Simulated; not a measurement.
# Ga2N: a trial structure relaxed, part 3 of 3

Where does this trial cell of Ga2N go when cell and atoms are let free?

DFT PBE, scalar-relativistic, plane waves, PAW. Earlier steps stand in the parts before.

## (6) Changed: mp_grid.grid [5, 5, 5], dr2_threshold 1.0e-11

Contents of input.yaml:

```yaml
crystal:
  lattice:
    - [0.0, 3.7138300458, 3.7138300458]
    - [3.7138300458, 0.0, 3.7138300458]
    - [3.7138300458, 3.7138300458, 0.0]
  atoms:
    - { symbol: Ga, position: [0.625, 0.625, 0.625] }
    - { symbol: Ga, position: [0.125, 0.625, 0.625] }
    - { symbol: Ga, position: [0.625, 0.625, 0.125] }
    - { symbol: Ga, position: [0.625, 0.125, 0.625] }
    - { symbol: "N", position: [0.0, 0.0, 0.0], spin: 1.68 }
    - { symbol: "N", position: [0.25, 0.25, 0.25], spin: 1.68 }
basis:
  ecutwfc: 420
kpoints:
  mp_grid: { grid: [5, 5, 5] }
hamiltonian:
  xc: pbe
scf:
  occupations: { method: gaussian, width: 0.1 }
  convergence: { dr2_threshold: 1.0e-11 }
output:
  forces: true
  eigenvalues: true
  stress: true
magnetization:
  spin_polarized: true
relax:
  adjacent_minimum: "off"
  f_tol: 0.01
  max_steps: 80
  cell: { stress_tol: 0.05 }
```

Command:

```bash
dft run input.yaml --threads 1 --pin off --max-ram 2560MiB --backend cpu --events-out ev --progress --plain --runs-dir out
```

What it wrote:

```text
Warning: RAYON_NUM_THREADS=1 ignored (pool sized by the plan → 1); use --threads N
The last accepted step is kept in <dir> (removed where the run ends without a failure and the disk answers)
Engine: dft, aarch64-unknown-linux-gnu
Pseudopotentials: kind: paw
Pseudopotential: Ga, paw, valence charge 13, recommended cutoff 420 eV (normal), Ga.paw
Pseudopotential: N, paw, valence charge 5, recommended cutoff 420 eV (normal), N.paw
Functional definition: PBE
  parameter kappa = 0.804
  parameter beta = 0.06672455060314922
  exchange = pbe_x(kappa = kappa, mu = beta*pi^2/3)
  correlation = pbe_c(beta = beta)
Crystal: 6 atoms, lattice volume = 102.446 Å³
Basis set: ecut = 420 eV, 1989 PW (Γ), exchange–correlation on 72×72×72 points (8 copies of the dense FFT grid, shifted against one another)
Bands: 40, of which v1, the nominal top of the filled ones, is band 31 counted from 1 (30 counted from 0)
Symmetry: 48 space group operations
Space group: Fd-3m (ITA 227), of the structure as read, at distance tolerance 4.7e-5 Å
Magnetic group: BNS 227.128 (UNI 1630), of the structure as read, at distance tolerance 4.7e-5 Å
k-points: 10 of 125
Non-local potential: Ga, projectors of the file, l = 0: 2, l = 1: 2, l = 2: 3, l = 3: 1
Non-local potential: N, projectors of the file, l = 0: 2, l = 1: 2, l = 2: 1
PAW form: soft (Blöchl's): semilocal exchange-correlation on the pseudo side does not see the compensation charge
PAW one-centre angular grid: Ga, 590 points (default); XC on 64 Gauss nodes
PAW one-centre angular grid: N, 110 points (default); XC on 64 Gauss nodes
Starting moments: Σ|m| = 3.36 μB on 2 of 6 sites
Initial wavefunctions: pseudopotential atomic-orbital guess
Functional: x = pbe(κ = 0.804, μ = 0.2195149727645171), c = pbe(β = 0.06672455060314922)
SCF iter   1: F=—  HF=-15892.943252 eV  |F-HF|=—  |Δ(HF+E_count)|=         —  Δρ=4.84e-2 (↑4.84e-2 ↓3.96e-2)  dr2=1.57e1  dr2_m=3.24e-2  M=2.952 μB ∫|m|=3.339 μB  β_m=0.30  ethr=3.10e-3  ⟨swp⟩=5.8  Hψ=2801  notcnv=0
preconditioner: auto → Resta (q_TF=auto, 2.509 Å⁻¹)  ε∞=4.5  [insulator: Δε(μ)=0.159 eV  Ē_g=15.408 eV  σ=0.100 eV  W_gap=0.67  n_scr=26 (ndim 8)  ℏωp=28.9 eV  f_vac=0.000  D(μ)=1.62/eV (n_scr^D=8)  ε∞_Penn≈4.5]
spin=Collinear: Resta preconditioning applied to the charge; magnetization (m = ρ↑ − ρ↓) channel mixes plain (no charge-response kernel on spin).
SCF iter   2: F=—  HF=-15890.684285 eV  |F-HF|=—  |Δ(HF+E_count)|=    2.26e0  Δρ=1.01e-2 (↑1.01e-2 ↓9.98e-3)  dr2=4.77e-1  dr2_m=2.96e-2  M=3.054 μB ∫|m|=3.529 μB  β_m=1.00  ethr=3.10e-3  ⟨swp⟩=2.9  Hψ=1364  notcnv=0  defer=50
preconditioner: auto → Kerker (q_TF=auto, 2.509 Å⁻¹)  [metal: Δε(μ)=0.066 eV  Ē_g=14.847 eV  σ=0.100 eV  W_gap=0.34  n_scr=26 (ndim 8)  ℏωp=28.9 eV  f_vac=0.000  D(μ)=2.60/eV (n_scr^D=14)]
spin=Collinear: Kerker preconditioning applied to the charge; magnetization (m = ρ↑ − ρ↓) channel mixes plain (no charge-response kernel on spin).
SCF iter   3: F=—  HF=-15890.637575 eV  |F-HF|=—  |Δ(HF+E_count)|=   4.67e-2  Δρ=7.56e-3 (↑7.56e-3 ↓6.23e-3)  dr2=2.46e-1  dr2_m=3.68e-3  M=3.008 μB ∫|m|=3.619 μB  β_m=1.00  ethr=7.69e-4  ⟨swp⟩=1.8  Hψ=991  notcnv=0  defer=49
SCF iter   4: F=—  HF=-15890.553694 eV  |F-HF|=—  |Δ(HF+E_count)|=   8.39e-2  Δρ=3.24e-3 (↑3.24e-3 ↓1.74e-3)  dr2=1.25e-2  dr2_m=1.23e-3  M=2.916 μB ∫|m|=3.595 μB  β_m=0.30  ethr=3.97e-4  ⟨swp⟩=2.0  Hψ=1220  notcnv=0  defer=49
Mixer restart at iter 4: flushing history
spin-set hold released at iteration 4 (site moments contracting): the magnetisation degrees of freedom join the quasi-Newton model from the next iteration; the mixer history was flushed
SCF iter   5: F=—  HF=-15890.562071 eV  |F-HF|=—  |Δ(HF+E_count)|=   8.38e-3  Δρ=1.87e-3 (↑1.87e-3 ↓1.48e-3)  dr2=2.84e-3  dr2_m=6.97e-4  M=2.904 μB ∫|m|=3.586 μB  β_m=0.49  ethr=2.01e-5  ⟨swp⟩=2.4  Hψ=1401  notcnv=0  defer=49
SCF iter   6: F=—  HF=-15890.572686 eV  |F-HF|=—  |Δ(HF+E_count)|=   1.06e-2  Δρ=8.11e-4 (↑8.11e-4 ↓6.08e-4)  dr2=6.34e-4  dr2_m=1.08e-4  M=2.899 μB ∫|m|=3.583 μB  β_m=0.59  ethr=4.58e-6  ⟨swp⟩=2.4  Hψ=1088  notcnv=0  defer=49
SCF iter   7: F=—  HF=-15890.573885 eV  |F-HF|=—  |Δ(HF+E_count)|=   1.20e-3  Δρ=1.35e-4 (↑1.28e-4 ↓1.35e-4)  dr2=5.09e-5  dr2_m=1.98e-6  M=2.895 μB ∫|m|=3.580 μB  β_m=0.80  ethr=1.02e-6  ⟨swp⟩=2.0  Hψ=957  notcnv=0  defer=49
SCF iter   8: F=—  HF=-15890.573956 eV  |F-HF|=—  |Δ(HF+E_count)|=   7.10e-5  Δρ=6.88e-5 (↑6.88e-5 ↓5.49e-5)  dr2=1.05e-5  dr2_m=5.39e-7  M=2.895 μB ∫|m|=3.579 μB  β_m=0.75  ethr=8.21e-8  ⟨swp⟩=2.0  Hψ=1376  notcnv=0  defer=49
SCF iter   9: F=—  HF=-15890.573950 eV  |F-HF|=—  |Δ(HF+E_count)|=   5.67e-6  Δρ=2.53e-5 (↑2.10e-5 ↓2.53e-5)  dr2=1.86e-6  dr2_m=1.03e-7  M=2.894 μB ∫|m|=3.579 μB  β_m=0.87  ethr=1.70e-8  ⟨swp⟩=2.0  Hψ=1365  notcnv=0  defer=49
SCF iter  10: F=—  HF=-15890.573953 eV  |F-HF|=—  |Δ(HF+E_count)|=   2.89e-6  Δρ=8.43e-6 (↑8.43e-6 ↓3.81e-6)  dr2=2.09e-7  dr2_m=1.71e-8  M=2.894 μB ∫|m|=3.578 μB  β_m=0.94  ethr=2.99e-9  ⟨swp⟩=2.0  Hψ=1397  notcnv=0  defer=49
SCF iter  11: F=—  HF=-15890.573953 eV  |F-HF|=—  |Δ(HF+E_count)|=   4.46e-8  Δρ=2.48e-6 (↑2.48e-6 ↓1.89e-6)  dr2=4.98e-9  dr2_m=3.65e-9  M=2.894 μB ∫|m|=3.578 μB  β_m=0.97  ethr=3.37e-10  ⟨swp⟩=2.6  Hψ=1236  notcnv=0  defer=49
SCF iter  12: F=—  HF=-15890.573953 eV  |F-HF|=—  |Δ(HF+E_count)|=   3.95e-9  Δρ=7.55e-7 (↑6.82e-7 ↓7.55e-7)  dr2=4.97e-10  dr2_m=3.90e-10  M=2.894 μB ∫|m|=3.578 μB  β_m=0.98  ethr=8.03e-12  ⟨swp⟩=2.0  Hψ=1344  notcnv=0  defer=49
SCF iter  13: F=—  HF=-15890.573953 eV  |F-HF|=—  |Δ(HF+E_count)|=   1.04e-9  Δρ=2.66e-7 (↑8.24e-8 ↓2.66e-7)  dr2=2.37e-10  dr2_m=1.45e-11  M=2.894 μB ∫|m|=3.578 μB  β_m=0.99  ethr=1.00e-12  ⟨swp⟩=2.5  Hψ=1367  notcnv=0  defer=49
SCF iter  14: F=—  HF=-15890.573953 eV  |F-HF|=—  |Δ(HF+E_count)|=  1.64e-11  Δρ=7.29e-8 (↑7.29e-8 ↓3.38e-8)  dr2=8.59e-12  dr2_m=5.67e-13  M=2.894 μB ∫|m|=3.578 μB  β_m=1.00  ethr=1.00e-12  ⟨swp⟩=9.9  Hψ=4047  notcnv=0
SCF iter  15: F=-15890.573953 eV  HF=-15890.573953 eV  |F-HF|=1.82e-12  |Δ(HF+E_count)|=  3.64e-12  Δρ=1.04e-8 (↑8.23e-9 ↓1.04e-8)  dr2=7.71e-13  dr2_m=6.26e-15  M=2.894 μB ∫|m|=3.578 μB  ethr=1.00e-12  ⟨swp⟩=4.5  Hψ=2938  notcnv=0
SCF 1 converged in 15 iterations: F = -15890.573953 eV  dr2 = 7.71e-13
relax step   1: F+E_penalty+E_count = -15890.57395315 eV  Δ(F+E_penalty+E_count) = +0.000e0 eV  max|allowed force component| = 2.544e-17 eV/Å  Δτ_max = 0.0000 Å  P = +0.410 GPa  Ω = 102.446 Å³  (15 SCF iters, accepted)
[... 17 lines left out ...]
relax step   2: F+E_penalty+E_count = -15890.57418123 eV  Δ(F+E_penalty+E_count) = -2.281e-4 eV  max|allowed force component| = 1.812e-17 eV/Å  Δτ_max = 0.0000 Å  P = +0.134 GPa  Ω = 103.091 Å³  energy of the carried Pulay correction = -8.593e-4 eV  (9 SCF iters, accepted)
[... 15 lines left out ...]
relax step   3: F+E_penalty+E_count = -15890.57389821 eV  Δ(F+E_penalty+E_count) = +2.830e-4 eV  max|allowed force component| = 1.852e-17 eV/Å  Δτ_max = 0.0000 Å  P = +0.004 GPa  Ω = 103.405 Å³  energy of the carried Pulay correction = -1.277e-3 eV  (9 SCF iters, accepted)
[... 14 lines left out ...]
relax step   4: F+E_penalty+E_count = -15890.57526823 eV  Δ(F+E_penalty+E_count) = -1.370e-3 eV  max|allowed force component| = 1.141e-17 eV/Å  Δτ_max = 0.0000 Å  P = +0.020 GPa  Ω = 103.405 Å³  stress off target by 1.99e-2 GPa  SCF on the basis re-selected at this cell (its energy is not comparable with the rows above)  (9 SCF iters)
basis re-selected at this cell: Δ(F+E_penalty+E_count) = -1.370e-3 eV, ΔP = +0.016 GPa vs the last step (what re-selecting the basis moved, of the pressure what is left beyond the Pulay correction that the steps carried, after the strain that the cell walked since its last selection, with what the two solves' SCF thresholds leave and, on support functions, any second-order correction that the steps lacked; it is no measure of the basis error at this ecutwfc). This SCF's stress stands 1.99e-2 GPa from its target on what of the cell is left free (relax.cell.stress_tol is 5.00e-2 GPa) and its largest allowed force component is 1.14e-17 eV/Å (relax.f_tol is 1.00e-2 eV/Å): within both
SCF converged after 9 iterations
Magnetization: 2.9160 μB (32.4580 up, 29.5420 down)
Absolute magnetization: 3.5902 μB (∫|ρ↑−ρ↓|, with the PAW one-centre terms)
Spin contamination: 0.2883 ħ² per cell (⟨S²⟩ above its minimum at these occupations)
Per-site moments (μB) at R_I (Å): [(-0.020932556581325458, 1.0866249862033415), (-0.02093255658132581, 1.0866249862033415), (-0.020932556581325444, 1.0866249862033415), (-0.02093255658132577, 1.0866249862033415), (1.5890079149727638, 1.2741807400765175), (1.5890079149727632, 1.2741807400765175)]
Free energy (F): -15890.575268 eV
Harris-Foulkes:  -15890.575268 eV  (|F-HF|=1.82e-12)
Internal energy: -15890.563159 eV  (E = F + TS)
E sigma→0 (E₀):  -15890.569214 eV
Entropy (-TS):   -0.012109 eV (-2.018 meV/atom)
Fermi energy:    7.299198 eV
--- Per-component energies (eV) ---
  E_band       = -262.190286
  E_kinetic    = 696.803942
  E_local      = -8393.241504  (includes V_loc(G=0)·N_el)
  E_nonlocal   = 1782.985278
  E_hartree    = 3840.378671
  E_xc         = -391.539323
  E_vxc        = -376.540981  (∫ρ·V_xc dr)
  E_paw        = -8191.114214  (= ΣΔE_a)
  E_vpaw       = -1652.954078  (= ΣTr[D̂ρ^β])
  E_aug_tail   = -0.000377  (compensation charges beyond the density's cutoff)
  E_ewald      = -5234.835631
  E_smearing   = -0.012109  (= −TS)
  E_closure    = 0.000000  (closes the sum)
  Σ components = -15890.575268   (vs F -15890.575268, Δ=0.00e0)
--- Forces (eV/Å), atoms counted from 1 ---
  atom   1  Ga     0.00000000    -0.00000000     0.00000000
  atom   2  Ga    -0.00000000     0.00000000     0.00000000
  atom   3  Ga     0.00000000    -0.00000000     0.00000000
  atom   4  Ga    -0.00000000     0.00000000    -0.00000000
  atom   5  N     -0.00000000     0.00000000    -0.00000000
  atom   6  N     -0.00000000     0.00000000     0.00000000
  max |Σ_I F_I| component: 1.62e-17 eV/Å
--- Stress (GPa, compression-positive) ---
        0.019907      -0.000000      -0.000000
       -0.000000       0.019907       0.000000
       -0.000000       0.000000       0.019907
  P = ⅓ Tr σ = 0.0199 GPa (0.199 kbar)
--- Band table (eV; the first three rows and the last of 20) ---
  k-point 0 ↑: bands = ["-8.2968", "-8.0264", "-8.0264", "-8.0264", "-7.9739", "-7.9739", "-7.7635", "-7.7635", "-7.7635", "-7.5731", "-7.5731", "-7.5731", "-7.5525", "-7.5525", "-7.5112", "-7.5112", "-7.5112", "-7.3583", "-7.3583", "-7.3583", "-6.8102", "-5.7672", "-1.8931", "2.9975", "4.2409", "4.2409", "4.2409", "4.4006", "4.4006", "4.4006", "5.5490", "5.5490", "5.5490", "8.4543", "8.4543", "8.4543", "8.6155", "8.6155", "14.7915", "17.4322"]
[... 3 lines left out ...]
--- Relaxed structure (3 steps of the walk, 3 accepted, 1 SCFs on fresh bases) ---
  F+E_penalty+E_count = -15890.57526823 eV   max|allowed force component| = 1.141e-17 eV/Å   (the final SCF, on the basis selected at the relaxed cell)
  cell:  # Å, volume = 103.4052 Å³
    - [-1.2549344010705739e-33, 3.7253813156418016, 3.7253813156418016]
    - [3.7253813156418016, 7.959528421699008e-34, 3.7253813156418016]
    - [3.7253813156418016, 3.7253813156418016, -2.5476860164477963e-35]
  atoms:
    - { symbol: Ga, position: [0.625, 0.625, 0.625] }
    - { symbol: Ga, position: [0.1250000000000001, 0.625, 0.625] }
    - { symbol: Ga, position: [0.625, 0.625, 0.1250000000000001] }
    - { symbol: Ga, position: [0.625, 0.1250000000000001, 0.625] }
    - { symbol: N, position: [1.2865545514769108e-34, 7.571675142001974e-35, -1.455814352510962e-34] }
    - { symbol: N, position: [0.24999999999999997, 0.24999999999999997, 0.24999999999999997] }
```

Run time: 26 s. Hardware: 1 thread of Arm Neoverse V1, shared host; peak memory 0.4 GiB.

| run | ending | energy change | pressure (GPa) | gap (eV) | abs. moment (μB) | force (eV/Å) | cycles | time |
| --- | --- | --- | --- | --- | --- | --- | --- | --- |
| step 5 | converged | 0 | 0.0 | 0.00 | 3.62 | 0.00 | - | 1.9 min |
| variant | converged | -0.8 meV/atom | 0.0 | 0.00 | 3.59 | 0.00 | - | 26 s |

Changing the k-point mesh and convergence setting moves the energy by -0.8 meV/atom, and the final volume goes from 103.62 to 103.41 Å³. Sampling errors of the energy have no fixed sign.

## (7) Outcome

This closing draws on all 3 parts. Changes of volume or cell count from the first structure of part 1.

```
                                                              quantity                                                                      value
                                symmetry at the end (tolerance 0.05 Å)                                                space group Fd-3m (No. 227)
                                                     conventional cell  a = 7.456 Å, b = 7.456 Å, c = 7.456 Å, α = 90.00°, β = 90.00°, γ = 90.00°
                                                                volume                                                              17.27 Å³/atom
energy over the elements (uncorrected; H, N, O, F and Cl as molecules)                                                              +1.59 eV/atom
                                                       gap on the mesh                                                               none (metal)
                                                          total moment                                                               2.92 μB/cell
```

In words: The space group Fd-3m (No. 227) is kept, and the volume per atom grows by 14.5 % from the first guess. With a positive formation energy it can't be a ground state. No finished test with a distortion of lower symmetry is shown, so the end may be a saddle point. Other magnetic orders were not searched.
